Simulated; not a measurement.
A first try at an atomisation energy of ClH₆PSi₂, SMILES [SiH3]P[SiH2]Cl, using the DFT code, driven from Python.

`tae.py`:
```python
'''Energy to split ClH6PSi2 into its atoms.'''

from collections import Counter

import dft as az


def total_energy(molecule, charge=0, unpaired=0):
    calc = (
        molecule.calculation()
        .basis(gaussian='cc-pVTZ')
        .correlation('MP2')
        .basis(500)
    )
    if charge:
        calc = calc.charge(charge)
    if unpaired:
        calc = calc.spin('collinear', total=unpaired)
    report = calc.run(threads=1).report
    if report['published_state_doubts']:
        print('  doubts:', report['published_state_doubts'])
    return report['free_energy_ev']

molecule = (
    az.Crystal.molecule()
    .atom('Si', (-1.6481, -0.052, 0.0859))
    .atom('P', (-0.0174, 1.2014, -0.7014))
    .atom('Si', (1.5832, 0.121, 0.3476))
    .atom('Cl', (1.917, -1.6889, -0.5434))
    .atom('H', (-1.3843, -1.4825, -0.1916))
    .atom('H', (-1.769, 0.1748, 1.5461))
    .atom('H', (-2.9098, 0.3475, -0.5824))
    .atom('H', (0.1253, 0.5817, -1.9629))
    .atom('H', (2.8422, 0.8945, 0.2236))
    .atom('H', (1.2607, -0.0975, 1.7785))
)

# Hund ground states
unpaired = {'Si': 2, 'P': 3, 'Cl': 1, 'H': 1}
counts = Counter(site.symbol for site in molecule.cartesian_sites)
atom_energy = {s: total_energy(az.Crystal.molecule().atom(s, (0, 0, 0)), 0, unpaired[s]) for s in counts}
whole = total_energy(molecule, 0, 0)
for s, e in atom_energy.items():
    print(f'{s:2s} x{counts[s]}  {e:14.5f} eV')
print(f'ClH6PSi2: {whole:.5f} eV')
split = sum(counts[s] * e for s, e in atom_energy.items()) - whole
print(f'atomisation energy (no zero-point term): {96.485332 * split:.1f} kJ/mol, {split / sum(counts.values()):.3f} eV an atom')
```

```console
$ python tae.py
Traceback (most recent call last):
  File "tae.py", line 41, in <module>
    atom_energy = {s: total_energy(az.Crystal.molecule().atom(s, (0, 0, 0)), 0, unpaired[s]) for s in counts}
                      ~~~~~~~~~~~~^^^^^^^^^^^^^^^^^^^^^^^^^^^^^^^^^^^^^^^^^^^^^^^^^^^^^^^^^^
  File "tae.py", line 19, in total_energy
    report = calc.run(threads=1).report
             ~~~~~~~~^^^^^^^^^^^
  ...
dft.RefusalError: invalid value for `basis.gaussian`: such a run doesn't read basis.ecutwfc; remove what it names
$ echo $?
1
```
(Library frames cut from the traceback.)

What is wrong, and how is it mended?

The fault: a plane-wave cutoff beside a Gaussian basis. The change:

```diff
--- before
+++ after
@@ -12,3 +12,2 @@
         .correlation('MP2')
-        .basis(500)
     )
```

The mended script runs so:

```console
$ python tae.py
Si x2     -7861.70972 eV
P  x1     -9273.62894 eV
Cl x1    -12507.53306 eV
H  x6       -13.60052 eV
ClH6PSi2: -37614.65561 eV
atomisation energy (no zero-point term): 2747.0 kJ/mol, 2.847 eV an atom
```

What to keep in mind:
- Total energies depend on the basis set; only differences at equal settings carry meaning.
- The geometry is a force-field or estimated start, not a minimum of this method, and the basis set is short of its limit. All parts are taken at fixed geometry, without zero-point energy.
- For Al to Cl the sets with a tight d function, cc-pV(X+d)Z, are usual.
